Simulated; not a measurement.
# NaEuC4: from a guess to a relaxed structure

The task: take a trial cell of NaEuC4 to zero force and stress.

Computed with an electronic-structure code (DFT PBE, scalar-relativistic, plane waves, PAW, unless a step's input says otherwise).

## 1. The starting structure

It takes space group F-43m (No. 216, cubic). Conventional cell: a = 7.597 Å, b = 7.597 Å, c = 7.597 Å, α = 90.00°, β = 90.00°, γ = 90.00°. Around Na (site symmetry -43m) lie 4 C at 2.44 Å. Eu (site symmetry -43m) is surrounded by 12 C at 3.11 Å. Around C (site symmetry 3m) lie 3 C at 1.39 Å.

Coordinates:

```cif
data_structure
_symmetry_space_group_name_H-M 'P 1'
_symmetry_Int_Tables_number 1
_cell_length_a 5.3719
_cell_length_b 5.3719
_cell_length_c 5.3719
_cell_angle_alpha 60.000
_cell_angle_beta 60.000
_cell_angle_gamma 60.000
_cell_volume 109.62
loop_
_atom_site_label
_atom_site_type_symbol
_atom_site_fract_x
_atom_site_fract_y
_atom_site_fract_z
_atom_site_occupancy
Na1 Na 0.50000 0.50000 0.50000 1
Eu1 Eu 0.00000 0.00000 0.00000 1
C1 C 0.31462 0.31462 0.31462 1
C2 C 0.31462 0.31462 0.05614 1
C3 C 0.31462 0.05614 0.31462 1
C4 C 0.05614 0.31462 0.31462 1
```

The cell is invented: random cell by space group and Wyckoff sites (F-43m, No. 216). Lengths come from tabulated atomic sizes and are only a guess.

## 2. A first look at the guess

Contents of input.yaml:

```yaml
crystal:
  lattice:
    - [0.0, 3.79853393, 3.79853393]
    - [3.79853393, 0.0, 3.79853393]
    - [3.79853393, 3.79853393, 0.0]
  atoms:
    - { symbol: Na, position: [0.5, 0.5, 0.5] }
    - { symbol: Eu, position: [0.0, 0.0, 0.0], spin: 7.0 }
    - { symbol: C, position: [0.31462043, 0.31462043, 0.31462043] }
    - { symbol: C, position: [0.31462043, 0.31462043, 0.05613872] }
    - { symbol: C, position: [0.31462043, 0.05613872, 0.31462043] }
    - { symbol: C, position: [0.05613872, 0.31462043, 0.31462043] }
basis:
  ecutwfc: 420
kpoints:
  mp_grid: { grid: [4, 4, 4] }
hamiltonian:
  xc: pbe
scf:
  occupations: { method: gaussian, width: 0.1 }
  lower_state_search: "off"
output:
  forces: true
  stress: true
  eigenvalues: true
  populations: true
magnetization:
  spin_polarized: true
```

Command:

```
$ dft run input.yaml --threads 1 --pin off --max-ram 2560MiB --backend cpu --events-out ev --progress --plain --runs-dir out
```

The log of the run, shortened:

```text
[...]
SCF converged after 21 iterations
Magnetization: 6.0000 μB (24.0000 up, 18.0000 down)
Absolute magnetization: 7.6984 μB (∫|ρ↑−ρ↓|, with the PAW one-centre terms)
Spin contamination: 0.7147 ħ² per cell (⟨S²⟩ above its minimum at these occupations)
Per-site moments (μB) at R_I (Å): [(-0.008535276790526822, 1.0062188809113806), (6.723360064061695, 1.2833902662675143), (-0.08524734654263988, 0.5727759560297739), (-0.08524734654263989, 0.5727759560297739), (-0.08524734654264005, 0.5727759560297739), (-0.08524734654264002, 0.5727759560297739)]
Free energy (F): -11248.496663 eV
[...]
E sigma→0 (E₀):  -11248.479561 eV
Entropy (-TS):   -0.034204 eV (-5.701 meV/atom)
[...]
  atom   4  C     -6.14859831    -6.14859831     6.14859831
  atom   5  C     -6.14859831     6.14859831    -6.14859831
  atom   6  C      6.14859831    -6.14859831    -6.14859831
[...]
--- Stress (GPa, compression-positive) ---
        9.927667       0.000000       0.000000
       -0.000000       9.927667       0.000000
        0.000000       0.000000       9.927667
  P = ⅓ Tr σ = 9.9277 GPa (99.277 kbar)
--- Band table (eV; the first three rows and the last of 16) ---
[...]
--- Löwdin populations: 6 sites ---
  site symbol       q [e]    m [muB]
     0     Na      8.3576     0.0087
     1     Eu     16.1917     6.8908
     2      C      4.2975    -0.2256
     3      C      4.2975    -0.2256
     4      C      4.2975    -0.2256
     5      C      4.2975    -0.2256
  spilling = 0.006204 (of n_electrons = 42.000000)
```

Wall time 9.9 s (1 thread of Arm Neoverse V2, shared host); peak memory 0.35 GiB.

By site:

```csv
atom,moment in the atom's sphere (μB),Löwdin electrons
Na1,-0.01,8.36
Eu2,6.72,16.19
C3,-0.09,4.30
C4,-0.09,4.30
C5,-0.09,4.30
C6,-0.09,4.30
```

The Löwdin counts miss 0.26 of the 42 electrons, which the atomic orbitals do not span, so they are no charges.

From the probe: pressure 9.9 GPa, largest force 10.65 eV/Å, gap on this mesh none (metal). A cheap, loose relaxation comes first.

## 3. Coarse relaxation

Edit input.yaml of step 2 so:

```diff
@@ -28 +28,6 @@
   spin_polarized: true
+relax:
+  adjacent_minimum: "off"
+  f_tol: 0.04
+  max_steps: 70
+  cell: { stress_tol: 0.4 }
```

Command:

```
$ dft run input.yaml --threads 1 --pin off --max-ram 2560MiB --backend cpu --events-out ev --progress --plain --runs-dir out
```

The log of the run:

```text
Warning: RAYON_NUM_THREADS=1 ignored (pool sized by the plan → 1); use --threads N
Eu: projections on atomic orbitals take those of the free atom [Kr 4d10] 4f7 5s2 5p6 5d0 6s2, of charge +0.00 (hamiltonian.pseudopotentials.projection_atoms); the dataset's partial waves leave at most 1.0e-3 of an orbital's norm unspanned inside its sphere
Engine: dft, aarch64-unknown-linux-gnu
Pseudopotentials: kind: paw
Pseudopotential: Na, paw, valence charge 9, recommended cutoff 420 eV (normal), Na.paw
Pseudopotential: Eu, paw, valence charge 17, recommended cutoff 420 eV (normal), Eu.paw
Pseudopotential: C, paw, valence charge 4, recommended cutoff 420 eV (normal), C.paw
Functional definition: PBE
  parameter kappa = 0.804
  parameter beta = 0.06672455060314922
  exchange = pbe_x(kappa = kappa, mu = beta*pi^2/3)
  correlation = pbe_c(beta = beta)
Crystal: 6 atoms, lattice volume = 109.617 Å³
Basis set: ecut = 420 eV, 2109 PW (Γ), exchange–correlation on 72×72×72 points (8 copies of the dense FFT grid, shifted against one another)
Bands: 31, of which v1, the nominal top of the filled ones, is band 21 counted from 1 (20 counted from 0)
Symmetry: 24 space group operations
Space group: F-43m (ITA 216), of the structure as read, at distance tolerance 4.8e-5 Å
Magnetic group: BNS 216.74 (UNI 1576), of the structure as read, at distance tolerance 4.8e-5 Å
k-points: 8 of 64 (time reversal used)
Non-local potential: Na, projectors of the file, l = 0: 3, l = 1: 2, l = 2: 1
Non-local potential: Eu, projectors of the file, l = 0: 3, l = 1: 2, l = 2: 2, l = 3: 3
Non-local potential: C, projectors of the file, l = 0: 2, l = 1: 2, l = 2: 1
PAW form: soft (Blöchl's): semilocal exchange-correlation on the pseudo side does not see the compensation charge
PAW one-centre angular grid: Na, 110 points (default); XC on 64 Gauss nodes
PAW one-centre angular grid: Eu, 590 points (default); XC on 64 Gauss nodes
PAW one-centre angular grid: C, 110 points (default); XC on 64 Gauss nodes
Initial density: superposition of atomic densities (chi_scale 0.1, normalization cell, long waves kept (reshape's long-wave potential 0.01 eV rms))
Starting moments: Σ|m| = 7 μB on 1 of 6 sites
Initial wavefunctions: pseudopotential atomic-orbital guess
Functional: x = pbe(κ = 0.804, μ = 0.2195149727645171), c = pbe(β = 0.06672455060314922)
SCF iter   1: F=—  HF=-11255.955279 eV  |F-HF|=—  |Δ(HF+E_count)|=         —  Δρ=1.61e-1 (↑1.22e-1 ↓1.61e-1)  dr2=3.78e1  dr2_m=1.68e1  M=6.000 μB ∫|m|=6.103 μB  β_m=0.30  ethr=3.10e-3  ⟨swp⟩=6.1  Hψ=2229  notcnv=0
preconditioner: auto → none  [insulator: Δε(μ)=0.847 eV  Ē_g=10.311 eV  σ=0.100 eV  W_gap=0.76  n_scr=14 (ndim 8)  ℏωp=18.4 eV  f_vac=0.018  D(μ)=21.78/eV (n_scr^D=410)  ε∞_Penn≈4.2]
SCF iter   2: F=—  HF=-11254.315489 eV  |F-HF|=—  |Δ(HF+E_count)|=    1.64e0  Δρ=4.96e-1 (↑1.93e-1 ↓4.96e-1)  dr2=5.83e2  dr2_m=2.68e1  M=0.891 μB ∫|m|=0.905 μB  β_m=0.30  ethr=3.10e-3  ⟨swp⟩=4.6  Hψ=1378  notcnv=0  defer=59
preconditioner: auto → Kerker (q_TF=auto, 2.325 Å⁻¹)  [metal: Δε(μ)=0.031 eV  Ē_g=12.981 eV  σ=0.100 eV  W_gap=0.18  n_scr=14 (ndim 8)  ℏωp=21.9 eV  f_vac=0.060  D(μ)=9.39/eV (n_scr^D=112)]
spin=Collinear: Kerker preconditioning applied to the charge; magnetization (m = ρ↑ − ρ↓) channel mixes plain (no charge-response kernel on spin).
SCF iter   3: F=—  HF=-11255.444955 eV  |F-HF|=—  |Δ(HF+E_count)|=    1.13e0  Δρ=1.95e-1 (↑9.16e-2 ↓1.95e-1)  dr2=1.07e2  dr2_m=3.97e0  M=4.260 μB ∫|m|=4.280 μB  β_m=1.00  ethr=3.10e-3  ⟨swp⟩=5.7  Hψ=1701  notcnv=0  defer=40
SCF iter   4: F=—  HF=-11248.644987 eV  |F-HF|=—  |Δ(HF+E_count)|=    6.80e0  Δρ=1.34e-1 (↑6.49e-2 ↓1.34e-1)  dr2=1.42e1  dr2_m=9.39e0  M=6.000 μB ∫|m|=6.083 μB  β_m=1.00  ethr=3.10e-3  ⟨swp⟩=4.7  Hψ=1286  notcnv=0  defer=38
SCF iter   5: F=—  HF=-11242.289816 eV  |F-HF|=—  |Δ(HF+E_count)|=    6.36e0  Δρ=4.48e-2 (↑2.59e-2 ↓4.48e-2)  dr2=6.84e0  dr2_m=1.06e-1  M=6.000 μB ∫|m|=6.248 μB  β_m=1.00  ethr=3.10e-3  ⟨swp⟩=3.3  Hψ=1127  notcnv=0  defer=47
SCF iter   6: F=—  HF=-11246.169967 eV  |F-HF|=—  |Δ(HF+E_count)|=    3.88e0  Δρ=7.73e-2 (↑7.73e-2 ↓1.25e-2)  dr2=4.61e0  dr2_m=1.90e0  M=6.347 μB ∫|m|=7.491 μB  β_m=1.00  ethr=3.10e-3  ⟨swp⟩=3.6  Hψ=1318  notcnv=0  defer=57
SCF iter   7: F=—  HF=-11247.626804 eV  |F-HF|=—  |Δ(HF+E_count)|=    1.46e0  Δρ=5.36e-2 (↑5.36e-2 ↓6.40e-3)  dr2=4.06e0  dr2_m=6.92e-1  M=6.005 μB ∫|m|=8.003 μB  β_m=1.00  ethr=3.10e-3  ⟨swp⟩=3.1  Hψ=891  notcnv=0  defer=60
SCF iter   8: F=—  HF=-11247.839348 eV  |F-HF|=—  |Δ(HF+E_count)|=   2.13e-1  Δρ=3.26e-2 (↑3.26e-2 ↓3.99e-3)  dr2=1.14e0  dr2_m=2.86e-1  M=6.000 μB ∫|m|=8.041 μB  β_m=0.30  ethr=3.10e-3  ⟨swp⟩=3.4  Hψ=1115  notcnv=0  defer=56
Mixer restart at iter 8: flushing history
spin-set hold released at iteration 8 (site moments contracting): the magnetisation degrees of freedom join the quasi-Newton model from the next iteration; the mixer history was flushed
SCF iter   9: F=—  HF=-11248.143218 eV  |F-HF|=—  |Δ(HF+E_count)|=   3.04e-1  Δρ=1.52e-2 (↑1.52e-2 ↓2.67e-3)  dr2=3.18e-1  dr2_m=6.28e-2  M=6.000 μB ∫|m|=7.412 μB  β_m=0.31  ethr=2.70e-3  ⟨swp⟩=3.7  Hψ=937  notcnv=0  defer=42
SCF iter  10: F=—  HF=-11248.388409 eV  |F-HF|=—  |Δ(HF+E_count)|=   2.45e-1  Δρ=2.39e-2 (↑2.39e-2 ↓2.50e-3)  dr2=7.34e-1  dr2_m=1.35e-1  M=6.000 μB ∫|m|=8.012 μB  β_m=0.11  ethr=7.56e-4  ⟨swp⟩=3.5  Hψ=1020  notcnv=0  defer=42  recentre
SCF iter  11: F=—  HF=-11248.327959 eV  |F-HF|=—  |Δ(HF+E_count)|=   6.05e-2  Δρ=3.29e-3 (↑3.29e-3 ↓2.07e-3)  dr2=2.50e-2  dr2_m=4.74e-3  M=6.000 μB ∫|m|=7.699 μB  β_m=0.42  ethr=7.56e-4  ⟨swp⟩=3.2  Hψ=795  notcnv=0  defer=42
SCF iter  12: F=—  HF=-11248.511725 eV  |F-HF|=—  |Δ(HF+E_count)|=   1.84e-1  Δρ=2.02e-2 (↑2.02e-2 ↓1.18e-3)  dr2=4.64e-1  dr2_m=1.11e-1  M=6.000 μB ∫|m|=7.396 μB  β_m=0.42  ethr=5.95e-5  ⟨swp⟩=3.2  Hψ=1041  notcnv=0  defer=43
SCF iter  13: F=—  HF=-11248.491089 eV  |F-HF|=—  |Δ(HF+E_count)|=   2.06e-2  Δρ=9.68e-4 (↑9.68e-4 ↓8.82e-4)  dr2=6.06e-3  dr2_m=4.55e-4  M=6.000 μB ∫|m|=7.714 μB  β_m=0.71  ethr=5.95e-5  ⟨swp⟩=3.4  Hψ=1002  notcnv=0  defer=36
SCF iter  14: F=—  HF=-11248.495289 eV  |F-HF|=—  |Δ(HF+E_count)|=   4.20e-3  Δρ=3.67e-3 (↑3.67e-3 ↓3.33e-4)  dr2=2.04e-2  dr2_m=3.25e-3  M=6.000 μB ∫|m|=7.640 μB  β_m=0.86  ethr=1.44e-5  ⟨swp⟩=2.0  Hψ=719  notcnv=0  defer=36  recentre
SCF iter  15: F=—  HF=-11248.495717 eV  |F-HF|=—  |Δ(HF+E_count)|=   4.28e-4  Δρ=6.05e-4 (↑6.05e-4 ↓1.90e-4)  dr2=1.24e-3  dr2_m=6.97e-5  M=6.000 μB ∫|m|=7.687 μB  β_m=0.93  ethr=1.44e-5  ⟨swp⟩=1.7  Hψ=483  notcnv=0  defer=36
SCF iter  16: F=—  HF=-11248.496983 eV  |F-HF|=—  |Δ(HF+E_count)|=   1.27e-3  Δρ=1.94e-3 (↑1.94e-3 ↓5.16e-5)  dr2=4.98e-3  dr2_m=9.25e-4  M=6.000 μB ∫|m|=7.730 μB  β_m=0.96  ethr=2.94e-6  ⟨swp⟩=2.1  Hψ=630  notcnv=0  defer=36  recentre
SCF iter  17: F=—  HF=-11248.496751 eV  |F-HF|=—  |Δ(HF+E_count)|=   2.32e-4  Δρ=6.36e-4 (↑6.36e-4 ↓1.41e-5)  dr2=5.49e-4  dr2_m=1.03e-4  M=6.000 μB ∫|m|=7.709 μB  β_m=0.85  ethr=2.94e-6  ⟨swp⟩=1.2  Hψ=463  notcnv=0  defer=36
SCF iter  18: F=—  HF=-11248.496734 eV  |F-HF|=—  |Δ(HF+E_count)|=   1.68e-5  Δρ=3.04e-4 (↑3.04e-4 ↓6.72e-6)  dr2=1.25e-4  dr2_m=2.30e-5  M=6.000 μB ∫|m|=7.703 μB  β_m=0.49  ethr=1.31e-6  ⟨swp⟩=1.0  Hψ=460  notcnv=0  defer=36
SCF iter  19: F=—  HF=-11248.496728 eV  |F-HF|=—  |Δ(HF+E_count)|=   5.45e-6  Δρ=6.00e-5 (↑6.00e-5 ↓4.36e-6)  dr2=5.28e-6  dr2_m=8.78e-7  M=6.000 μB ∫|m|=7.699 μB  β_m=0.74  ethr=2.97e-7  ⟨swp⟩=1.0  Hψ=460  notcnv=0  defer=36
SCF iter  20: F=—  HF=-11248.496663 eV  |F-HF|=—  |Δ(HF+E_count)|=   6.53e-5  Δρ=4.11e-6 (↑4.11e-6 ↓4.07e-6)  dr2=1.42e-7  dr2_m=1.56e-9  M=6.000 μB ∫|m|=7.698 μB  β_m=0.87  ethr=1.26e-8  ⟨swp⟩=2.0  Hψ=833  notcnv=0  defer=36
iter 21 did not close the SCF: its close was put off until two iterations running show no level that it waits for move by more than its bar (scf_convergence_deferred on its scf_iter line)
SCF iter  21: F=-11248.496663 eV  HF=-11248.496663 eV  |F-HF|=8.13e-9  |Δ(HF+E_count)|=   4.22e-9  Δρ=2.69e-6 (↑2.69e-6 ↓2.53e-6)  dr2=1.63e-8  dr2_m=1.53e-9  M=6.000 μB ∫|m|=7.698 μB  β_m=0.82  ethr=2.38e-10  ⟨swp⟩=12.3  Hψ=2606  notcnv=0
iter 22 did not close the SCF: its close was put off until two iterations running show no level that it waits for move by more than its bar (scf_convergence_deferred on its scf_iter line)
SCF iter  22: F=-11248.496663 eV  HF=-11248.496663 eV  |F-HF|=3.17e-8  |Δ(HF+E_count)|=   7.24e-9  Δρ=5.85e-6 (↑5.85e-6 ↓1.38e-6)  dr2=4.37e-8  dr2_m=9.37e-9  M=6.000 μB ∫|m|=7.698 μB  β_m=0.91  ethr=3.89e-11  ⟨swp⟩=1.3  Hψ=1361  notcnv=0  recentre
SCF iter  23: F=-11248.496663 eV  HF=-11248.496663 eV  |F-HF|=6.50e-9  |Δ(HF+E_count)|=   5.09e-9  Δρ=2.16e-6 (↑2.16e-6 ↓2.45e-7)  dr2=6.74e-9  dr2_m=1.14e-9  M=6.000 μB ∫|m|=7.698 μB  ethr=3.89e-11  ⟨swp⟩=1.9  Hψ=1257  notcnv=0
SCF 1 converged in 23 iterations: F = -11248.496663 eV  dr2 = 6.74e-9
relax step   1: F+E_penalty+E_count = -11248.49666312 eV  Δ(F+E_penalty+E_count) = +0.000e0 eV  max|allowed force component| = 6.149e0 eV/Å  Δτ_max = 0.0000 Å  P = +9.927 GPa  Ω = 109.617 Å³  (23 SCF iters, dr2 threshold 1.00e-7 eV, accepted)
[... 22 lines left out ...]
relax step   2: F+E_penalty+E_count = -11250.13295222 eV  Δ(F+E_penalty+E_count) = -1.636e0 eV  max|allowed force component| = 3.107e0 eV/Å  Δτ_max = 0.0805 Å  P = +9.358 GPa  Ω = 94.367 Å³  energy of the carried Pulay correction = +2.263e-2 eV  (14 SCF iters, dr2 threshold 6.00e-7 eV, accepted)
[... 14 lines left out ...]
relax step   3: F+E_penalty+E_count = -11250.61870334 eV  Δ(F+E_penalty+E_count) = -4.858e-1 eV  max|allowed force component| = 1.087e0 eV/Å  Δτ_max = 0.0363 Å  P = +4.153 GPa  Ω = 94.235 Å³  energy of the carried Pulay correction = +2.284e-2 eV  (9 SCF iters, dr2 threshold 6.00e-7 eV, accepted)
[... 19 lines left out ...]
relax step   4: F+E_penalty+E_count = -11250.70510811 eV  Δ(F+E_penalty+E_count) = -8.640e-2 eV  max|allowed force component| = 2.129e-1 eV/Å  Δτ_max = 0.0134 Å  P = +0.438 GPa  Ω = 96.657 Å³  energy of the carried Pulay correction = +1.902e-2 eV  (12 SCF iters, dr2 threshold 6.00e-7 eV, accepted)
[... 13 lines left out ...]
relax step   5: F+E_penalty+E_count = -11250.70917215 eV  Δ(F+E_penalty+E_count) = -4.064e-3 eV  max|allowed force component| = 1.089e-2 eV/Å  Δτ_max = 0.0055 Å  P = +0.103 GPa  Ω = 96.386 Å³  energy of the carried Pulay correction = +1.944e-2 eV  (7 SCF iters, dr2 threshold 6.00e-7 eV, accepted)
[... 13 lines left out ...]
relax step   6: F+E_penalty+E_count = -11250.69763807 eV  Δ(F+E_penalty+E_count) = +1.153e-2 eV  max|allowed force component| = 9.110e-3 eV/Å  Δτ_max = 0.0000 Å  P = -0.069 GPa  Ω = 96.386 Å³  stress off target by 6.94e-2 GPa  SCF on the basis re-selected at this cell (its energy is not comparable with the rows above)  (8 SCF iters)
basis re-selected at this cell: Δ(F+E_penalty+E_count) = +1.153e-2 eV, ΔP = -0.172 GPa vs the last step (what re-selecting the basis moved, of the pressure what is left beyond the Pulay correction that the steps carried, after the strain that the cell walked since its last selection, with what the two solves' SCF thresholds leave and, on support functions, any second-order correction that the steps lacked; it is no measure of the basis error at this ecutwfc). This SCF's stress stands 6.94e-2 GPa from its target on what of the cell is left free (relax.cell.stress_tol is 4.00e-1 GPa) and its largest allowed force component is 9.11e-3 eV/Å (relax.f_tol is 4.00e-2 eV/Å): within both
SCF converged after 8 iterations
Magnetization: 6.0000 μB (24.0000 up, 18.0000 down)
Absolute magnetization: 7.3733 μB (∫|ρ↑−ρ↓|, with the PAW one-centre terms)
Spin contamination: 0.5496 ħ² per cell (⟨S²⟩ above its minimum at these occupations)
Per-site moments (μB) at R_I (Å): [(-0.005104779808195894, 0.9103496870972788), (6.566861208564936, 1.2264480825956479), (-0.08621108414295095, 0.6363285308208876), (-0.08621108414295096, 0.6363285308208876), (-0.08621108414295103, 0.6363285308208876), (-0.08621108414295096, 0.6363285308208876)]
Free energy (F): -11250.697638 eV
Harris-Foulkes:  -11250.697638 eV  (|F-HF|=1.97e-9)
Internal energy: -11250.664284 eV  (E = F + TS)
E sigma→0 (E₀):  -11250.680961 eV
Entropy (-TS):   -0.033354 eV (-5.559 meV/atom)
Fermi energy:    5.856363 eV
--- Per-component energies (eV) ---
  E_band       = -272.192248
  E_kinetic    = 825.907170
  E_local      = -4095.473287  (includes V_loc(G=0)·N_el)
  E_nonlocal   = 688.555995
  E_hartree    = 1538.570963
  E_xc         = -409.518425
  E_vxc        = -492.192547  (∫ρ·V_xc dr)
  E_paw        = -7039.624261  (= ΣΔE_a)
  E_vpaw       = -276.129315  (= ΣTr[D̂ρ^β])
  E_aug_tail   = -0.000053  (compensation charges beyond the density's cutoff)
  E_ewald      = -2759.082386
  E_smearing   = -0.033354  (= −TS)
  E_closure    = -0.000000  (closes the sum)
  Σ components = -11250.697638   (vs F -11250.697638, Δ=0.00e0)
--- Forces (eV/Å), atoms counted from 1 ---
  atom   1  Na     0.00000000    -0.00000000     0.00000000
  atom   2  Eu     0.00000000    -0.00000000     0.00000000
  atom   3  C      0.00911019     0.00911019     0.00911019
  atom   4  C     -0.00911019    -0.00911019     0.00911019
  atom   5  C     -0.00911019     0.00911019    -0.00911019
  atom   6  C      0.00911019    -0.00911019    -0.00911019
  max |Σ_I F_I| component: 3.17e-16 eV/Å
--- Stress (GPa, compression-positive) ---
       -0.069380       0.000000       0.000000
        0.000000      -0.069380       0.000000
        0.000000      -0.000000      -0.069380
  P = ⅓ Tr σ = -0.0694 GPa (-0.694 kbar)
--- Band table (eV; the first three rows and the last of 16) ---
  k-point 0 ↑: bands = ["-42.8860", "-35.3809", "-14.8652", "-14.8652", "-14.8652", "-13.9803", "-13.9803", "-13.9803", "-13.0886", "-1.8636", "-1.8636", "-1.8636", "1.2230", "4.8170", "4.8170", "5.0469", "5.0469", "5.0469", "5.3268", "5.4410", "5.4410", "5.4410", "5.5555", "5.5555", "5.5555", "10.3262", "10.3262", "10.3262", "10.8513", "11.2650", "11.2650"]
[... 3 lines left out ...]
--- Relaxed structure (5 steps of the walk, 5 accepted, 1 SCFs on fresh bases) ---
  F+E_penalty+E_count = -11250.69763807 eV   max|allowed force component| = 9.110e-3 eV/Å   (the final SCF, on the basis selected at the relaxed cell)
  cell:  # Å, volume = 96.3865 Å³
    - [-9.273577099869975e-33, 3.6391114982073542, 3.6391114982073542]
    - [3.6391114982073542, -1.1082434171547909e-32, 3.6391114982073542]
    - [3.6391114982073542, 3.6391114982073542, -9.59203785192595e-33]
  atoms:
    - { symbol: Na, position: [0.5, 0.5, 0.5] }
    - { symbol: Eu, position: [-2.4847467409583215e-17, -2.4010216398737498e-17, -2.3724789917767383e-17] }
    - { symbol: C, position: [0.32493541069148024, 0.32493541069148024, 0.32493541069148024] }
    - { symbol: C, position: [0.32493541069148024, 0.32493541069148024, 0.025193767925559163] }
    - { symbol: C, position: [0.32493541069148024, 0.025193767925559163, 0.32493541069148024] }
    - { symbol: C, position: [0.025193767925559163, 0.32493541069148024, 0.32493541069148024] }
--- Löwdin populations: 6 sites ---
  site symbol       q [e]    m [muB]
     0     Na      8.3301     0.0050
     1     Eu     16.2500     6.7257
     2      C      4.3073    -0.1854
     3      C      4.3073    -0.1854
     4      C      4.3073    -0.1854
     5      C      4.3073    -0.1854
  spilling = 0.004545 (of n_electrons = 42.000000)
```

Wall time 37 s (1 thread of Arm Neoverse V2, shared host); peak memory 0.37 GiB.

Step by step:

```csv
step,E - E(step 1) (eV/cell),largest force component (eV/Å),pressure (GPa),volume (Å³)
1,0.0000,6.1485,9.93,109.62
2,-1.6363,3.1070,9.36,94.37
3,-2.1220,1.0872,4.15,94.23
4,-2.2084,0.2129,0.44,96.66
5,-2.2125,0.0109,0.10,96.39
6,-2.2010,0.0091,-0.07,96.39
```

Step 1 is the start. Step 6 repeats the geometry before it on a plane-wave basis chosen anew for that cell, so its energy need not be comparable with the rows above.

Lengths and angles in the start's conventional setting:

|  | before | after | change |
| --- | --- | --- | --- |
| a (Å) | 7.597 | 7.278 | -4.2 % |
| b (Å) | 7.597 | 7.278 | -4.2 % |
| c (Å) | 7.597 | 7.278 | -4.2 % |
| volume (Å³/atom) | 18.27 | 16.06 | -12.1 % |
| shortest distance (Å) | 1.389 | 1.543 | +11.1 % |
| space group (0.01 Å) | F-43m | F-43m | same |

The run keeps the 24 symmetry operations of the start, so it could not have lowered the symmetry.

By site:

```csv
atom,moment in the atom's sphere (μB),Löwdin electrons
Na1,-0.01,8.33
Eu2,6.57,16.25
C3,-0.09,4.31
C4,-0.09,4.31
C5,-0.09,4.31
C6,-0.09,4.31
```

The Löwdin counts miss 0.19 of the 42 electrons, which the atomic orbitals do not span, so they are no charges.

(Part 1 of 3 ends here.)
